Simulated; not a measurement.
# K5S2: a trial structure relaxed, part 3 of 3

Aim: relax a trial structure of K5S2 and see where it ends.

DFT PBE, scalar-relativistic, plane waves, PAW. Earlier steps stand in the parts before.

## Step 4: Full relaxation

The end of the coarse run is made exact in the group found at a tolerance of 0.06 Å and reduced to its primitive cell.

The input, input.yaml:

```yaml
crystal:
  lattice:
    - [6.5152120368, 0.0, 0.0]
    - [-3.2576060184, 5.642339135, 0.0]
    - [0.0, 0.0, 9.9812923568]
  atoms:
    - { symbol: K, position: [0.3333333333, 0.6666666667, 0.2148098132] }
    - { symbol: K, position: [0.3333333333, 0.6666666667, 0.7851901868] }
    - { symbol: K, position: [0.6666666667, 0.3333333333, 0.7851901868] }
    - { symbol: K, position: [0.6666666667, 0.3333333333, 0.2148098132] }
    - { symbol: K, position: [0.0, 0.0, 0.5] }
    - { symbol: S, position: [0.3333333333, 0.6666666667, 0.5] }
    - { symbol: S, position: [0.6666666667, 0.3333333333, 0.5] }
basis:
  ecutwfc: 420
kpoints:
  mp_grid: { grid: [6, 6, 4] }
hamiltonian:
  xc: pbe
scf:
  occupations: { method: gaussian, width: 0.1 }
output:
  forces: true
  stress: true
  eigenvalues: true
relax:
  adjacent_minimum: "off"
  f_tol: 0.01
  max_steps: 80
  cell: { stress_tol: 0.05 }
```

Launch:

```bash
> dft run input.yaml --threads 1 --pin off --max-ram 2560MiB --backend cpu --events-out ev --progress --plain --runs-dir out
```

The program printed:

```text
Warning: RAYON_NUM_THREADS=1 ignored (pool sized by the plan → 1); use --threads N
Engine: dft, x86_64-unknown-linux-gnu
Pseudopotentials: kind: paw
Pseudopotential: K, paw, valence charge 9, recommended cutoff 420 eV (normal), K.paw
Pseudopotential: S, paw, valence charge 6, recommended cutoff 420 eV (normal), S.paw
Functional definition: PBE
  parameter kappa = 0.804
  parameter beta = 0.06672455060314922
  exchange = pbe_x(kappa = kappa, mu = beta*pi^2/3)
  correlation = pbe_c(beta = beta)
Crystal: 7 atoms, lattice volume = 366.923 Å³
Basis set: ecut = 420 eV, 7137 PW (Γ), exchange–correlation on 90×90×144 points (8 copies of the dense FFT grid, shifted against one another)
Bands: 36, of which v1, the nominal top of the filled ones, is band 29 counted from 1 (28 counted from 0)
Symmetry: 24 space group operations
Space group: P6/mmm (ITA 191), of the structure as read, at distance tolerance 7.2e-5 Å
k-points: 21 of 144
Non-local potential: K, projectors of the file, l = 0: 3, l = 1: 2, l = 2: 2
Non-local potential: S, projectors of the file, l = 0: 2, l = 1: 2, l = 2: 2
PAW form: soft (Blöchl's): semilocal exchange-correlation on the pseudo side does not see the compensation charge
PAW one-centre angular grid: K, 110 points (default); XC on 64 Gauss nodes
PAW one-centre angular grid: S, 110 points (default); XC on 64 Gauss nodes
Initial density: superposition of atomic densities (neutral atoms: chi_scale 0, normalization atom), corrected by the library's trained network
Initial wavefunctions: pseudopotential atomic-orbital guess
Functional: x = pbe(κ = 0.804, μ = 0.2195149727645171), c = pbe(β = 0.06672455060314922)
SCF iter   1: F=—  HF=-9494.579389 eV  |F-HF|=—  |Δ(HF+E_count)|=         —  Δρ=3.14e-3  dr2=1.36e-1  ethr=1.77e-3  ⟨swp⟩=9.0  Hψ=3864  notcnv=0
preconditioner: auto → LDOS  [metal: Δε(μ)=0.007 eV  Ē_g=2.841 eV  σ=0.100 eV  W_gap=0.04  n_scr=42 (ndim 8)  ℏωp=7.0 eV  f_vac=0.124  D(μ)=6.61/eV (n_scr^D=34)  β→1.0]
SCF iter   2: F=—  HF=-9494.570037 eV  |F-HF|=—  |Δ(HF+E_count)|=   9.35e-3  Δρ=8.66e-4  dr2=5.65e-3  ethr=2.39e-4  ⟨swp⟩=1.0  Hψ=924  notcnv=0  defer=3
SCF iter   3: F=—  HF=-9494.570762 eV  |F-HF|=—  |Δ(HF+E_count)|=   7.25e-4  Δρ=7.39e-4  dr2=2.45e-3  ethr=9.92e-6  ⟨swp⟩=2.0  Hψ=1212  notcnv=0  defer=3
SCF iter   4: F=—  HF=-9494.570003 eV  |F-HF|=—  |Δ(HF+E_count)|=   7.59e-4  Δρ=1.10e-4  dr2=1.35e-4  ethr=4.29e-6  ⟨swp⟩=2.0  Hψ=1023  notcnv=0  defer=3
SCF iter   5: F=—  HF=-9494.570048 eV  |F-HF|=—  |Δ(HF+E_count)|=   4.45e-5  Δρ=3.40e-5  dr2=7.80e-6  ethr=2.37e-7  ⟨swp⟩=2.0  Hψ=904  notcnv=0  defer=3
SCF iter   6: F=—  HF=-9494.570062 eV  |F-HF|=—  |Δ(HF+E_count)|=   1.43e-5  Δρ=1.32e-5  dr2=1.39e-6  ethr=1.37e-8  ⟨swp⟩=2.0  Hψ=1238  notcnv=0  defer=3
SCF iter   7: F=-9494.570062 eV  HF=-9494.570062 eV  |F-HF|=1.35e-8  |Δ(HF+E_count)|=   8.99e-8  Δρ=3.98e-6  dr2=7.07e-8  ethr=1.75e-10  ⟨swp⟩=11.0  Hψ=3900  notcnv=0
SCF 1 converged in 7 iterations: F = -9494.570062 eV  dr2 = 7.07e-8
relax step   1: F+E_penalty+E_count = -9494.57006233 eV  Δ(F+E_penalty+E_count) = +0.000e0 eV  max|allowed force component| = 2.936e-2 eV/Å  Δτ_max = 0.0000 Å  P = +0.033 GPa  Ω = 366.923 Å³  (7 SCF iters, dr2 threshold 1.00e-7 eV, accepted)
Crystal: 7 atoms, lattice volume = 369.819 Å³
Basis set: ecut = 420 eV, 7221 PW (Γ), exchange–correlation on 90×90×144 points (8 copies of the dense FFT grid, shifted against one another)
Initial density: handed on by an earlier stage of this run
Initial wavefunctions: those handed on with the density
iter 1 solved again at ethr=4.14e-5 eV; its pass at ethr=3.10e-3 eV (dr2=2.36e-2 eV) is discarded
SCF iter   1: F=—  HF=-9494.573091 eV  |F-HF|=—  |Δ(HF+E_count)|=         —  Δρ=1.01e-3  dr2=2.42e-2  ethr=4.14e-5  ⟨swp⟩=2.0  Hψ=3114  notcnv=0
preconditioner: auto → LDOS  [metal: Δε(μ)=0.075 eV  Ē_g=2.918 eV  σ=0.100 eV  W_gap=0.40  n_scr=42 (ndim 8)  ℏωp=7.0 eV  f_vac=0.094  D(μ)=7.16/eV (n_scr^D=34)  β→1.0]
SCF iter   2: F=—  HF=-9494.571526 eV  |F-HF|=—  |Δ(HF+E_count)|=   1.56e-3  Δρ=3.80e-4  dr2=5.30e-4  ethr=4.14e-5  ⟨swp⟩=1.1  Hψ=780  notcnv=0
SCF iter   3: F=—  HF=-9494.571454 eV  |F-HF|=—  |Δ(HF+E_count)|=   7.26e-5  Δρ=2.65e-4  dr2=3.42e-4  ethr=9.30e-7  ⟨swp⟩=2.0  Hψ=1356  notcnv=0
SCF iter   4: F=—  HF=-9494.571371 eV  |F-HF|=—  |Δ(HF+E_count)|=   8.30e-5  Δρ=5.36e-5  dr2=1.92e-5  ethr=6.00e-7  ⟨swp⟩=2.0  Hψ=1008  notcnv=0
SCF iter   5: F=—  HF=-9494.571366 eV  |F-HF|=—  |Δ(HF+E_count)|=   4.61e-6  Δρ=9.44e-6  dr2=6.45e-7  ethr=3.37e-8  ⟨swp⟩=2.1  Hψ=1176  notcnv=0
SCF iter   6: F=-9494.571366 eV  HF=-9494.571366 eV  |F-HF|=3.64e-9  |Δ(HF+E_count)|=   5.15e-8  Δρ=2.05e-6  dr2=2.55e-8  ethr=9.45e-11  ⟨swp⟩=7.7  Hψ=3316  notcnv=0
SCF 2 converged in 6 iterations: F = -9494.571366 eV  dr2 = 2.55e-8
relax step   2: F+E_penalty+E_count = -9494.57136639 eV  Δ(F+E_penalty+E_count) = -1.304e-3 eV  max|allowed force component| = 6.088e-3 eV/Å  Δτ_max = 0.0177 Å  P = +0.027 GPa  Ω = 369.819 Å³  energy of the carried Pulay correction = -1.018e-5 eV  (6 SCF iters, dr2 threshold 5.39e-8 eV, accepted)
Crystal: 7 atoms, lattice volume = 371.806 Å³
Basis set: ecut = 420 eV, 7233 PW (Γ), exchange–correlation on 90×90×144 points (8 copies of the dense FFT grid, shifted against one another)
iter 1 solved again at ethr=1.73e-5 eV; its pass at ethr=3.10e-3 eV (dr2=9.87e-3 eV) is discarded
SCF iter   1: F=—  HF=-9494.572619 eV  |F-HF|=—  |Δ(HF+E_count)|=         —  Δρ=6.16e-4  dr2=9.84e-3  ethr=1.73e-5  ⟨swp⟩=1.0  Hψ=2962  notcnv=0
preconditioner: auto → LDOS  [metal: Δε(μ)=0.065 eV  Ē_g=2.901 eV  σ=0.100 eV  W_gap=0.35  n_scr=42 (ndim 8)  ℏωp=6.9 eV  f_vac=0.096  D(μ)=7.20/eV (n_scr^D=34)  β→1.0]
SCF iter   2: F=—  HF=-9494.571926 eV  |F-HF|=—  |Δ(HF+E_count)|=   6.93e-4  Δρ=1.41e-4  dr2=9.73e-5  ethr=1.73e-5  ⟨swp⟩=1.0  Hψ=756  notcnv=0
SCF iter   3: F=—  HF=-9494.571958 eV  |F-HF|=—  |Δ(HF+E_count)|=   3.25e-5  Δρ=1.24e-4  dr2=7.42e-5  ethr=1.71e-7  ⟨swp⟩=2.0  Hψ=1343  notcnv=0
SCF iter   4: F=—  HF=-9494.571943 eV  |F-HF|=—  |Δ(HF+E_count)|=   1.51e-5  Δρ=1.12e-5  dr2=1.09e-6  ethr=1.30e-7  ⟨swp⟩=2.0  Hψ=1008  notcnv=0
SCF iter   5: F=—  HF=-9494.571908 eV  |F-HF|=—  |Δ(HF+E_count)|=   3.55e-5  Δρ=4.59e-6  dr2=2.19e-7  ethr=1.91e-9  ⟨swp⟩=3.0  Hψ=1457  notcnv=0
SCF iter   6: F=—  HF=-9494.571908 eV  |F-HF|=—  |Δ(HF+E_count)|=   6.31e-9  Δρ=1.57e-6  dr2=9.94e-9  ethr=3.83e-10  ⟨swp⟩=2.0  Hψ=1212  notcnv=0
SCF iter   7: F=-9494.571908 eV  HF=-9494.571908 eV  |F-HF|=8.73e-10  |Δ(HF+E_count)|=  8.04e-10  Δρ=4.57e-7  dr2=1.90e-9  ethr=1.56e-11  ⟨swp⟩=5.6  Hψ=2547  notcnv=0
SCF 3 converged in 7 iterations: F = -9494.571908 eV  dr2 = 1.90e-9
relax step   3: F+E_penalty+E_count = -9494.57190769 eV  Δ(F+E_penalty+E_count) = -5.413e-4 eV  max|allowed force component| = 8.582e-4 eV/Å  Δτ_max = 0.0040 Å  P = +0.019 GPa  Ω = 371.806 Å³  energy of the carried Pulay correction = -1.712e-5 eV  (7 SCF iters, dr2 threshold 8.91e-9 eV, accepted)
Crystal: 7 atoms, lattice volume = 374.481 Å³
Basis set: ecut = 420 eV, 7245 PW (Γ), exchange–correlation on 90×90×144 points (8 copies of the dense FFT grid, shifted against one another)
iter 1 solved again at ethr=2.09e-5 eV; its pass at ethr=3.10e-3 eV (dr2=1.19e-2 eV) is discarded
SCF iter   1: F=—  HF=-9494.573144 eV  |F-HF|=—  |Δ(HF+E_count)|=         —  Δρ=6.75e-4  dr2=1.18e-2  ethr=2.09e-5  ⟨swp⟩=3.0  Hψ=3504  notcnv=0
preconditioner: auto → LDOS  [metal: Δε(μ)=0.073 eV  Ē_g=2.890 eV  σ=0.100 eV  W_gap=0.39  n_scr=42 (ndim 8)  ℏωp=6.9 eV  f_vac=0.100  D(μ)=7.31/eV (n_scr^D=36)  β→1.0]
SCF iter   2: F=—  HF=-9494.572282 eV  |F-HF|=—  |Δ(HF+E_count)|=   8.61e-4  Δρ=1.31e-4  dr2=8.29e-5  ethr=2.07e-5  ⟨swp⟩=1.0  Hψ=756  notcnv=0
SCF iter   3: F=—  HF=-9494.572319 eV  |F-HF|=—  |Δ(HF+E_count)|=   3.70e-5  Δρ=1.50e-4  dr2=1.41e-4  ethr=1.45e-7  ⟨swp⟩=2.0  Hψ=1366  notcnv=0
SCF iter   4: F=—  HF=-9494.572292 eV  |F-HF|=—  |Δ(HF+E_count)|=   2.73e-5  Δρ=2.14e-5  dr2=4.76e-6  ethr=1.45e-7  ⟨swp⟩=2.0  Hψ=1008  notcnv=0
SCF iter   5: F=—  HF=-9494.572251 eV  |F-HF|=—  |Δ(HF+E_count)|=   4.06e-5  Δρ=8.40e-6  dr2=3.69e-7  ethr=8.35e-9  ⟨swp⟩=2.0  Hψ=997  notcnv=0
SCF iter   6: F=—  HF=-9494.572251 eV  |F-HF|=—  |Δ(HF+E_count)|=   3.08e-9  Δρ=3.18e-6  dr2=7.75e-8  ethr=6.48e-10  ⟨swp⟩=2.0  Hψ=1273  notcnv=0
SCF iter   7: F=—  HF=-9494.572251 eV  |F-HF|=—  |Δ(HF+E_count)|=   5.47e-9  Δρ=8.64e-7  dr2=3.46e-9  ethr=1.36e-10  ⟨swp⟩=2.1  Hψ=1254  notcnv=0
SCF iter   8: F=—  HF=-9494.572251 eV  |F-HF|=—  |Δ(HF+E_count)|=  3.71e-10  Δρ=1.90e-7  dr2=1.96e-10  ethr=6.06e-12  ⟨swp⟩=2.0  Hψ=1273  notcnv=0
SCF iter   9: F=-9494.572251 eV  HF=-9494.572251 eV  |F-HF|=1.82e-11  |Δ(HF+E_count)|=  7.28e-11  Δρ=6.36e-8  dr2=2.66e-11  ethr=1.00e-12  ⟨swp⟩=6.0  Hψ=2524  notcnv=0
SCF 4 converged in 9 iterations: F = -9494.572251 eV  dr2 = 2.66e-11
relax step   4: F+E_penalty+E_count = -9494.57225147 eV  Δ(F+E_penalty+E_count) = -3.438e-4 eV  max|allowed force component| = 1.646e-4 eV/Å  Δτ_max = 0.0004 Å  P = -0.002 GPa  Ω = 374.481 Å³  energy of the carried Pulay correction = -2.641e-5 eV  (9 SCF iters, accepted)
Initial wavefunctions: pseudopotential atomic-orbital guess (no wavefunctions were taken with the density)
iter 1 solved again at ethr=6.37e-8 eV; its pass at ethr=3.10e-3 eV (dr2=3.63e-5 eV) is discarded
SCF iter   1: F=—  HF=-9494.572291 eV  |F-HF|=—  |Δ(HF+E_count)|=         —  Δρ=5.38e-6  dr2=2.09e-8  ethr=6.37e-8  ⟨swp⟩=3.7  Hψ=5766  notcnv=0
preconditioner: auto → LDOS  [metal: Δε(μ)=0.041 eV  Ē_g=2.871 eV  σ=0.100 eV  W_gap=0.23  n_scr=42 (ndim 8)  ℏωp=6.9 eV  f_vac=0.100  D(μ)=7.25/eV (n_scr^D=34)  β→1.0]
SCF iter   2: F=—  HF=-9494.572275 eV  |F-HF|=—  |Δ(HF+E_count)|=   1.51e-5  Δρ=1.73e-6  dr2=8.21e-9  ethr=3.67e-11  ⟨swp⟩=3.0  Hψ=1475  notcnv=0
SCF iter   3: F=—  HF=-9494.572275 eV  |F-HF|=—  |Δ(HF+E_count)|=  7.95e-10  Δρ=6.68e-7  dr2=2.17e-9  ethr=1.44e-11  ⟨swp⟩=2.0  Hψ=1217  notcnv=0
SCF iter   4: F=—  HF=-9494.572275 eV  |F-HF|=—  |Δ(HF+E_count)|=   6.14e-9  Δρ=2.97e-7  dr2=3.74e-10  ethr=3.80e-12  ⟨swp⟩=2.0  Hψ=780  notcnv=0
SCF iter   5: F=-9494.572275 eV  HF=-9494.572275 eV  |F-HF|=1.82e-12  |Δ(HF+E_count)|=  5.66e-10  Δρ=4.61e-8  dr2=7.36e-12  ethr=1.00e-12  ⟨swp⟩=7.3  Hψ=3332  notcnv=0
SCF 5 converged in 5 iterations: F = -9494.572275 eV  dr2 = 7.36e-12
relax step   5: F+E_penalty+E_count = -9494.57227549 eV  Δ(F+E_penalty+E_count) = -2.402e-5 eV  max|allowed force component| = 1.649e-4 eV/Å  Δτ_max = 0.0000 Å  P = -0.002 GPa  Ω = 374.481 Å³  stress off target by 1.20e-2 GPa  SCF on the basis re-selected at this cell (its energy is not comparable with the rows above)  (5 SCF iters)
basis re-selected at this cell: Δ(F+E_penalty+E_count) = -2.402e-5 eV, ΔP = -0.000 GPa vs the last step (what re-selecting the basis moved, of the pressure what is left beyond the Pulay correction that the steps carried, after the strain that the cell walked since its last selection, with what the two solves' SCF thresholds leave and, on support functions, any second-order correction that the steps lacked; it is no measure of the basis error at this ecutwfc). This SCF's stress stands 1.20e-2 GPa from its target on what of the cell is left free (relax.cell.stress_tol is 5.00e-2 GPa) and its largest allowed force component is 1.65e-4 eV/Å (relax.f_tol is 1.00e-2 eV/Å): within both
SCF converged after 5 iterations
Free energy (F): -9494.572275 eV
Harris-Foulkes:  -9494.572275 eV  (|F-HF|=1.82e-12)
Internal energy: -9494.536030 eV  (E = F + TS)
E sigma→0 (E₀):  -9494.554153 eV
Entropy (-TS):   -0.036246 eV (-5.178 meV/atom)
Fermi energy:    1.939315 eV
--- Per-component energies (eV) ---
  E_band       = -709.512900
  E_kinetic    = 1477.159198
  E_local      = -4443.308057  (includes V_loc(G=0)·N_el)
  E_nonlocal   = 121.379429
  E_hartree    = 1641.458844
  E_xc         = -865.638709
  E_vxc        = -993.351194  (∫ρ·V_xc dr)
  E_paw        = -5109.696404  (= ΣΔE_a)
  E_vpaw       = -154.309944  (= ΣTr[D̂ρ^β])
  E_aug_tail   = -0.000013  (compensation charges beyond the density's cutoff)
  E_ewald      = -2315.890318
  E_smearing   = -0.036246  (= −TS)
  E_closure    = -0.000000  (closes the sum)
  Σ components = -9494.572275   (vs F -9494.572275, Δ=0.00e0)
--- Forces (eV/Å), atoms counted from 1 ---
  atom   1  K     -0.00000000    -0.00000000     0.00016485
  atom   2  K      0.00000000    -0.00000000    -0.00016485
  atom   3  K     -0.00000000     0.00000000    -0.00016485
  atom   4  K      0.00000000     0.00000000     0.00016485
  atom   5  K      0.00000000     0.00000000     0.00000000
  atom   6  S      0.00000000     0.00000000     0.00000000
  atom   7  S     -0.00000000    -0.00000000     0.00000000
  max |Σ_I F_I| component: 4.77e-18 eV/Å
--- Stress (GPa, compression-positive) ---
        0.002359       0.000000       0.000000
        0.000000       0.002359       0.000000
        0.000000       0.000000      -0.012022
  P = ⅓ Tr σ = -0.0024 GPa (-0.024 kbar)
--- Band table (eV; the first three rows and the last of 21) ---
  k-point 0: bands = ["-29.7301", "-29.7279", "-29.6992", "-29.6972", "-28.9178", "-13.3799", "-13.3799", "-13.3742", "-13.3742", "-13.2070", "-13.2070", "-13.2030", "-13.2030", "-13.1960", "-13.1378", "-13.1087", "-13.0634", "-12.5428", "-12.3126", "-12.3126", "-8.6973", "-8.2902", "0.2763", "0.5024", "0.5024", "0.6492", "1.0715", "1.6500", "1.6500", "2.6451", "3.5093", "4.4275", "4.4275", "4.5437", "4.5437", "5.1629"]
  k-point 1: bands = ["-29.7300", "-29.7279", "-29.6991", "-29.6972", "-28.9178", "-13.3797", "-13.3797", "-13.3744", "-13.3744", "-13.2067", "-13.2067", "-13.2033", "-13.2033", "-13.1835", "-13.1271", "-13.1217", "-13.0745", "-12.5429", "-12.3126", "-12.3126", "-8.6955", "-8.2890", "0.0845", "0.5030", "0.5030", "0.9615", "1.0506", "1.6502", "1.6502", "2.3361", "3.8190", "4.4268", "4.4268", "4.4988", "4.4988", "5.2987"]
  k-point 2: bands = ["-29.7299", "-29.7280", "-29.6990", "-29.6973", "-28.9178", "-13.3794", "-13.3794", "-13.3747", "-13.3747", "-13.2065", "-13.2065", "-13.2035", "-13.2035", "-13.1533", "-13.1525", "-13.1012", "-13.1008", "-12.5429", "-12.3126", "-12.3126", "-8.6938", "-8.2878", "-0.0255", "0.5035", "0.5035", "1.0302", "1.2618", "1.6505", "1.6505", "2.0215", "4.1132", "4.4260", "4.4260", "4.4626", "4.4626", "5.4627"]
  k-point 20: bands = ["-29.7145", "-29.7145", "-29.7127", "-29.7127", "-28.9178", "-13.4031", "-13.3977", "-13.2941", "-13.2941", "-13.2902", "-13.2902", "-13.1831", "-13.1804", "-13.1277", "-13.1277", "-13.1264", "-13.1264", "-12.5427", "-12.3148", "-12.3148", "-8.4908", "-8.4908", "0.1216", "0.5835", "0.5835", "1.0600", "1.0600", "2.1007", "2.3345", "2.4143", "2.4143", "3.4848", "4.1211", "4.1211", "4.4352", "5.1230"]
--- Relaxed structure (4 steps of the walk, 4 accepted, 1 SCFs on fresh bases) ---
  F+E_penalty+E_count = -9494.57227549 eV   max|allowed force component| = 1.649e-4 eV/Å   (the final SCF, on the basis selected at the relaxed cell)
  cell:  # Å, volume = 374.4815 Å³
    - [6.5652125991483326, 0.0, 0.0]
    - [-3.2826062995741663, 5.685640892108118, 0.0]
    - [0.0, 0.0, 10.032336527285086]
  atoms:
    - { symbol: K, position: [0.3333333333333333, 0.6666666666666666, 0.21702437524305473] }
    - { symbol: K, position: [0.3333333333333333, 0.6666666666666666, 0.7829756247569452] }
    - { symbol: K, position: [0.6666666666666666, 0.3333333333333333, 0.7829756247569452] }
    - { symbol: K, position: [0.6666666666666666, 0.3333333333333333, 0.21702437524305473] }
    - { symbol: K, position: [2.0848131305911055e-34, -5.160665788369017e-35, 0.49999999999999994] }
    - { symbol: S, position: [0.3333333333333333, 0.6666666666666666, 0.49999999999999994] }
    - { symbol: S, position: [0.6666666666666666, 0.3333333333333333, 0.49999999999999994] }
```

Run time: 2.5 min. Hardware: 1 thread of Intel Xeon at 2.50GHz (Skylake/Cascade Lake), shared host; peak memory 0.64 GiB.

The steps of the relaxation:

```csv
step,E - E(step 1) (eV/cell),largest force component (eV/Å),pressure (GPa),volume (Å³)
1,0.0000,0.0294,0.03,366.92
2,-0.0013,0.0061,0.03,369.82
3,-0.0018,0.0009,0.02,371.81
4,-0.0022,0.0002,0.00,374.48
5,-0.0022,0.0002,0.00,374.48
```

Step 1 is the start. Step 5 repeats the geometry before it on a plane-wave basis chosen anew for that cell, so its energy need not be comparable with the rows above.

|  | before | after | change |
| --- | --- | --- | --- |
| a (Å) | 6.515 | 6.565 | +0.8 % |
| b (Å) | 6.515 | 6.565 | +0.8 % |
| c (Å) | 9.981 | 10.032 | +0.5 % |
| volume (Å³/atom) | 52.42 | 53.50 | +2.1 % |
| shortest distance (Å) | 2.847 | 2.839 | -0.3 % |
| space group (0.01 Å) | P6/mmm | P6/mmm | same |

Forces and stress were held to the start's 24 operations: a distortion of lower symmetry was not tested.

## Step 5: Summary of results

The summary covers parts 1 to 3. Changes of volume or cell count from the first structure of part 1.

```
                              quantity                                                                        value
symmetry at the end (tolerance 0.05 Å)                                                 space group P6/mmm (No. 191)
                     conventional cell  a = 6.565 Å, b = 6.565 Å, c = 10.032 Å, α = 90.00°, β = 90.00°, γ = 120.00°
                                volume                                                                53.50 Å³/atom
              energy over the elements                                                                -0.22 eV/atom
                       gap on the mesh                                                                 none (metal)
```

The space group P6/mmm (No. 191) is kept, and the volume per atom grows by 49.1 % from the first guess. A negative formation energy is needed for stability but isn't enough; other structures and compounds were not set against it here. No finished test with a distortion of lower symmetry is shown, so the end may be a saddle point. Spin polarisation is off in the runs that give these values; a magnetic solution could lie lower.
